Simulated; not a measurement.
# LuH3: a trial structure relaxed, part 2 of 2

Aim: relax a trial structure of LuH3 and see where it ends.

DFT PBE, scalar-relativistic, plane waves, PAW. Earlier steps stand in the parts before.

**4. Relaxation on the finer mesh**

The end of the coarse run is made exact in the group found at a tolerance of 0.06 Å and reduced to its primitive cell.

input.yaml

```yaml
crystal:
  lattice:
    - [3.2213834129, 0.0, 0.0]
    - [0.0, 3.2213834129, 0.0]
    - [0.0, 0.0, 3.2213834129]
  atoms:
    - { symbol: Lu, position: [0.0, 0.0, 0.0] }
    - { symbol: H, position: [0.0, 0.5, 0.5] }
    - { symbol: H, position: [0.5, 0.0, 0.5] }
    - { symbol: H, position: [0.5, 0.5, 0.0] }
basis:
  ecutwfc: 420
kpoints:
  mp_grid: { grid: [8, 8, 8] }
hamiltonian:
  xc: pbe
scf:
  occupations: { method: gaussian, width: 0.02 }
output:
  forces: true
  stress: true
  eigenvalues: true
relax:
  adjacent_minimum: "off"
  f_tol: 0.01
  max_steps: 80
  cell: { stress_tol: 0.05 }
```

Launch:

```
$ dft run input.yaml --threads 1 --pin off --max-ram 2048MiB --backend cpu --events-out ev --progress --plain --runs-dir out
```

Output, cut to the lines that bear on the results:

```text
Warning: RAYON_NUM_THREADS=1 ignored (pool sized by the plan → 1); use --threads N
[...]
Pseudopotentials: kind: paw
Pseudopotential: Lu, paw, valence charge 25, recommended cutoff 420 eV (normal), Lu.paw
Pseudopotential: H, paw, valence charge 1, recommended cutoff 420 eV (normal), H.paw
Functional definition: PBE
[...]
Crystal: 4 atoms, lattice volume = 33.429 Å³
Basis set: ecut = 420 eV, 619 PW (Γ), exchange–correlation on 48×48×48 points (8 copies of the dense FFT grid, shifted against one another)
Bands: 18, of which v1, the nominal top of the filled ones, is band 14 counted from 1 (13 counted from 0)
Symmetry: 48 space group operations
Space group: Pm-3m (ITA 221), of the structure as read, at distance tolerance 3.2e-5 Å
k-points: 35 of 512
[...]
SCF iter   1: F=—  HF=-14781.488053 eV  |F-HF|=—  |Δ(HF+E_count)|=         —  Δρ=2.39e-3  dr2=8.68e-4  ethr=1.77e-3  ⟨swp⟩=5.3  Hψ=3627  notcnv=0
[...]
        0.000000      -0.000506      -0.000000
       -0.000000       0.000000      -0.000506
  P = ⅓ Tr σ = -0.0005 GPa (-0.005 kbar)
--- Band table (eV; the first three rows and the last of 35) ---
  k-point 0: bands = ["-43.4566", "-13.9342", "-13.9342", "-13.9342", "3.0376", "7.7695", "7.7695", "7.7695", "7.8032", "7.8032", "7.8032", "7.8391", "9.7840", "9.7840", "18.8334", "18.8334", "18.8334", "19.4718"]
[...]
--- Relaxed structure (3 steps of the walk, 2 accepted, 1 SCFs on fresh bases) ---
  F+E_penalty+E_count = -14781.48598071 eV   max|allowed force component| = 5.629e-31 eV/Å   (the final SCF, on the basis selected at the relaxed cell)
  cell:  # Å, volume = 33.3942 Å³
    - [3.220254604764864, 2.5679065925163143e-34, 0.0]
    - [0.0, 3.220254604764864, 0.0]
    - [0.0, 0.0, 3.220254604764864]
  atoms:
    - { symbol: Lu, position: [-7.221662576234492e-48, -6.0180521468620766e-49, 1.770015337312375e-49] }
    - { symbol: H, position: [7.080061349249503e-49, 0.5, 0.5] }
    - { symbol: H, position: [0.5, -7.483741188258148e-49, 0.5] }
    - { symbol: H, position: [0.5, 0.5, -1.0620092023874252e-49] }
```

Run time: 3.4 s. Hardware: 1 thread of Intel Xeon 6975P-C (Granite Rapids), shared host; peak memory 0.34 GiB.

Relaxation path:

| step | energy from step 1 (eV/cell) | largest force component (eV/Å) | pressure (GPa) | volume (Å³) |
| --- | --- | --- | --- | --- |
| 1 | 0.0000 | 0.0000 | -0.10 | 33.43 |
| 2 | -0.0001 | 0.0000 | 0.16 | 33.34 |
| 3 | -0.0001 | 0.0000 | 0.00 | 33.39 |
| 4 | 0.0000 | 0.0000 | 0.00 | 33.39 |

Step 1 is the start. Step 4 repeats the geometry before it on a plane-wave basis chosen anew for that cell, so its energy need not be comparable with the rows above. Step 2 was tried and not accepted.

|  | before | after | change |
| --- | --- | --- | --- |
| a (Å) | 3.221 | 3.220 | 0.0 % |
| b (Å) | 3.221 | 3.220 | 0.0 % |
| c (Å) | 3.221 | 3.220 | 0.0 % |
| volume (Å³/atom) | 8.36 | 8.35 | -0.1 % |
| shortest distance (Å) | 2.278 | 2.277 | 0.0 % |
| space group (0.01 Å) | Pm-3m | Pm-3m | same |

The run keeps the 48 symmetry operations of the start, so it could not have lowered the symmetry.

**5. Variant: ecutwfc 58.8 Ry, basis.precision f64, lower_state_search standard, eigensolver.kind davidson**

Edit input.yaml of step 4 so:

```diff
@@ -11,3 +11,4 @@
 basis:
-  ecutwfc: 420
+  ecutwfc: "58.8 Ry"
+  precision: f64
 kpoints:
@@ -18,6 +19,8 @@
   occupations: { method: gaussian, width: 0.02 }
+  lower_state_search: standard
+  eigensolver: { kind: davidson }
 output:
   forces: true
+  eigenvalues: true
   stress: true
-  eigenvalues: true
 relax:
```

Launch:

```
$ dft run input.yaml --threads 1 --pin off --max-ram 2048MiB --backend cpu --events-out ev --progress --plain --runs-dir out
```

Output, cut to the lines that bear on the results:

```text
Warning: RAYON_NUM_THREADS=1 ignored (pool sized by the plan → 1); use --threads N
[...]
[... 4 set-up lines as earlier in the session ...]
[...]
Crystal: 4 atoms, lattice volume = 33.429 Å³
Basis set: ecut = 800.0147556320471 eV, 1743 PW (Γ), exchange–correlation on 60×60×60 points (8 copies of the dense FFT grid, shifted against one another)
Bands: 18, of which v1, the nominal top of the filled ones, is band 14 counted from 1 (13 counted from 0)
[... 2 set-up lines as earlier in the session ...]
k-points: 35 of 512
[...]
SCF iter   1: F=—  HF=-14781.491376 eV  |F-HF|=—  |Δ(HF+E_count)|=         —  Δρ=2.17e-3  dr2=8.45e-4  ethr=1.77e-3  ⟨swp⟩=5.7  Hψ=2630  notcnv=0
[...]
       -0.000000      -0.000000      -0.000489
  P = ⅓ Tr σ = -0.0005 GPa (-0.005 kbar)
--- Band table (eV; the first three rows and the last of 35) ---
  k-point 0: bands = ["-43.4531", "-13.9305", "-13.9305", "-13.9305", "3.0394", "7.7701", "7.7701", "7.7701", "7.8038", "7.8038", "7.8038", "7.8397", "9.7854", "9.7854", "18.8377", "18.8377", "18.8377", "19.4732"]
[...]
--- Relaxed structure (3 steps of the walk, 2 accepted, 1 SCFs on fresh bases) ---
  F+E_penalty+E_count = -14781.49218347 eV   max|allowed force component| = 5.922e-31 eV/Å   (the final SCF, on the basis selected at the relaxed cell)
  cell:  # Å, volume = 33.3874 Å³
    - [3.2200363147157494, -3.209883240645393e-35, -3.209883240645393e-35]
    - [0.0, 3.2200363147157494, 0.0]
    - [3.209883240645393e-35, 0.0, 3.2200363147157494]
  atoms:
    - { symbol: Lu, position: [-1.1257297545306707e-47, -3.982534508952845e-49, 1.7700153373123755e-49] }
    - { symbol: H, position: [-2.118166032748065e-49, 0.5, 0.5] }
    - { symbol: H, position: [0.5, 6.214177950964355e-50, 0.5] }
    - { symbol: H, position: [0.5, 0.5, -1.5228076935750285e-48] }
```

Run time: 8.5 s. Hardware: 1 thread of Intel Xeon 6975P-C (Granite Rapids), shared host; peak memory 0.38 GiB.

| run | ending | energy change | pressure (GPa) | gap (eV) | force (eV/Å) | cycles | time |
| --- | --- | --- | --- | --- | --- | --- | --- |
| step 4 | converged | 0 | 0.0 | 0.00 | 0.00 | - | 3.4 s |
| variant | converged | -1.6 meV/atom | 0.0 | 0.00 | 0.00 | - | 8.5 s |

Changing the cutoff, arithmetic precision, search for lower states and solver moves the energy by -1.6 meV/atom. Cost: 8.5 s against 3.4 s.

**6. Relaxing again on a mesh for the new cell**

Edit input.yaml of step 4 so:

```diff
@@ -2,5 +2,5 @@
   lattice:
-    - [3.2213834129, 0.0, 0.0]
-    - [0.0, 3.2213834129, 0.0]
-    - [0.0, 0.0, 3.2213834129]
+    - [3.2202546048, 0.0, 0.0]
+    - [0.0, 3.2202546048, 0.0]
+    - [0.0, 0.0, 3.2202546048]
   atoms:
@@ -13,3 +13,3 @@
 kpoints:
-  mp_grid: { grid: [8, 8, 8] }
+  mp_grid: { grid: [12, 12, 12] }
 hamiltonian:
@@ -22,2 +22,6 @@
   eigenvalues: true
+  write_density: true
+  write_potential: true
+  elf: true
+  volumetric_format: npy
 relax:
```

Launch:

```
$ dft run input.yaml --threads 1 --pin off --max-ram 2048MiB --backend cpu --events-out ev --progress --plain --runs-dir out
```

Output, cut to the lines that bear on the results:

```text
Warning: RAYON_NUM_THREADS=1 ignored (pool sized by the plan → 1); use --threads N
[...]
[... 4 set-up lines as earlier in the session ...]
[...]
Crystal: 4 atoms, lattice volume = 33.394 Å³
Basis set: ecut = 420 eV, 619 PW (Γ), exchange–correlation on 48×48×48 points (8 copies of the dense FFT grid, shifted against one another)
Bands: 18, of which v1, the nominal top of the filled ones, is band 14 counted from 1 (13 counted from 0)
[... 2 set-up lines as earlier in the session ...]
k-points: 84 of 1728
[...]
SCF iter   1: F=—  HF=-14781.486839 eV  |F-HF|=—  |Δ(HF+E_count)|=         —  Δρ=2.20e-3  dr2=5.59e-4  ethr=1.77e-3  ⟨swp⟩=5.2  Hψ=8647  notcnv=0
[...]
       -0.030199       0.000000       0.000000
        0.000000      -0.030199       0.000000
       -0.000000      -0.000000      -0.030199
  P = ⅓ Tr σ = -0.0302 GPa (-0.302 kbar)
--- Band table (eV; the first three rows and the last of 84) ---
  k-point 0: bands = ["-43.4482", "-13.9260", "-13.9260", "-13.9260", "3.0340", "7.7759", "7.7759", "7.7759", "7.8098", "7.8098", "7.8098", "7.8451", "9.7826", "9.7826", "18.8394", "18.8394", "18.8394", "19.4701"]
[...]
--- Relaxed structure (1 steps of the walk, 1 accepted, 1 SCFs on fresh bases) ---
  F+E_penalty+E_count = -14781.48473662 eV   max|allowed force component| = 3.616e-30 eV/Å   (the final SCF, on the basis selected at the relaxed cell)
  cell:  # Å, volume = 33.3942 Å³
    - [3.2202546048, 0.0, 0.0]
    - [0.0, 3.2202546048, 0.0]
    - [0.0, 0.0, 3.2202546048]
  atoms:
    - { symbol: Lu, position: [0.0, 0.0, 0.0] }
    - { symbol: H, position: [0.0, 0.49999999999999994, 0.49999999999999994] }
    - { symbol: H, position: [0.49999999999999994, 0.0, 0.49999999999999994] }
    - { symbol: H, position: [0.49999999999999994, 0.49999999999999994, 0.0] }
```

Run time: 4.2 s. Hardware: 1 thread of Intel Xeon 6975P-C (Granite Rapids), shared host; peak memory 0.38 GiB.

Step by step:

| step | energy from step 1 (eV/cell) | largest force component (eV/Å) | pressure (GPa) | volume (Å³) |
| --- | --- | --- | --- | --- |
| 1 | 0.0000 | 0.0000 | -0.03 | 33.39 |
| 2 | 0.0000 | 0.0000 | -0.03 | 33.39 |

Step 1 is the start. Step 2 repeats the geometry before it on a plane-wave basis chosen anew for that cell, so its energy need not be comparable with the rows above.

|  | before | after | change |
| --- | --- | --- | --- |
| a (Å) | 3.220 | 3.220 | 0.0 % |
| b (Å) | 3.220 | 3.220 | 0.0 % |
| c (Å) | 3.220 | 3.220 | 0.0 % |
| volume (Å³/atom) | 8.35 | 8.35 | 0.0 % |
| shortest distance (Å) | 2.277 | 2.277 | 0.0 % |
| space group (0.01 Å) | Pm-3m | Pm-3m | same |

The run keeps the 48 symmetry operations of the start, so it could not have lowered the symmetry.

Density in a lattice plane of the grid's cell (edges 3.22 and 3.22 Å, at 0.000 of the third edge), which holds Lu and H.

Ten even steps from ' ' (0.13 e/Å³) to '@' (47.44 e/Å³):
```
%%##++--..                              ..--++##
++==--::..                              ..::--==
::::....                                  ....::
....                                          ..
                                                
                                                
                                                
                                                
                                                
                                                
                                                
                                                
                                                
                                                
                                                
....                                          ..
::::....                                  ....::
++==--::..                              ..::--==
%%##++--..                              ..--++##
@@%%**--::..                          ..::--**%%
```
Columns run along the first of these edges and rows up along the second, over one cell in 24 and 20 even steps from the bottom left corner. Atoms in the plane (fractional): Lu at (0.00, 0.00), H at (0.50, 0.50).

ELF in the same plane.

Values, 12 rows by 12 columns:
```
0.84 0.86 0.83 0.57 0.19 0.09 0.12 0.09 0.19 0.57 0.83 0.86
0.85 0.83 0.70 0.36 0.12 0.16 0.24 0.16 0.12 0.36 0.70 0.83
0.65 0.57 0.36 0.15 0.20 0.50 0.66 0.50 0.20 0.15 0.36 0.57
0.23 0.19 0.12 0.20 0.59 0.91 0.96 0.91 0.59 0.20 0.12 0.19
0.08 0.09 0.16 0.50 0.91 0.99 1.00 0.99 0.91 0.50 0.16 0.09
0.10 0.12 0.24 0.66 0.96 1.00 1.00 1.00 0.96 0.66 0.24 0.12
0.08 0.09 0.16 0.50 0.91 0.99 1.00 0.99 0.91 0.50 0.16 0.09
0.23 0.19 0.12 0.20 0.59 0.91 0.96 0.91 0.59 0.20 0.12 0.19
0.65 0.57 0.36 0.15 0.20 0.50 0.66 0.50 0.20 0.15 0.36 0.57
0.85 0.83 0.70 0.36 0.12 0.16 0.24 0.16 0.12 0.36 0.70 0.83
0.84 0.86 0.83 0.57 0.19 0.09 0.12 0.09 0.19 0.57 0.83 0.86
0.79 0.84 0.85 0.65 0.23 0.08 0.10 0.08 0.23 0.65 0.85 0.84
```
Columns run along the first of these edges and rows up along the second, over one cell in 12 and 12 even steps from the bottom left corner. Atoms in the plane (fractional): Lu at (0.00, 0.00), H at (0.50, 0.50).

Both are smooth fields of the valence electrons: close to the nuclei they are not physical.

The highest ELF values outside the cores: 1.00 at H.

**7. Results**

This closing draws on all 2 parts. Changes of volume or cell count from the first structure of part 1.

| quantity | value |
| --- | --- |
| symmetry at the end (tolerance 0.05 Å) | space group Pm-3m (No. 221) |
| conventional cell | a = 3.220 Å, b = 3.220 Å, c = 3.220 Å, α = 90.00°, β = 90.00°, γ = 90.00° |
| volume | 8.35 Å³/atom |
| energy over the elements (uncorrected; H, N, O, F and Cl as molecules) | -0.36 eV/atom |
| gap on the mesh | none (metal) |

The symmetry goes from space group P4/mmm (No. 123) to space group Pm-3m (No. 221), and the volume per atom shrinks by 15.9 % from the first guess. It lies below the elements, which doesn't yet make it stable: competing phases were not computed in this session. No finished test with a distortion of lower symmetry is shown, so the end may be a saddle point. The runs treat Lu without spin-orbit coupling.
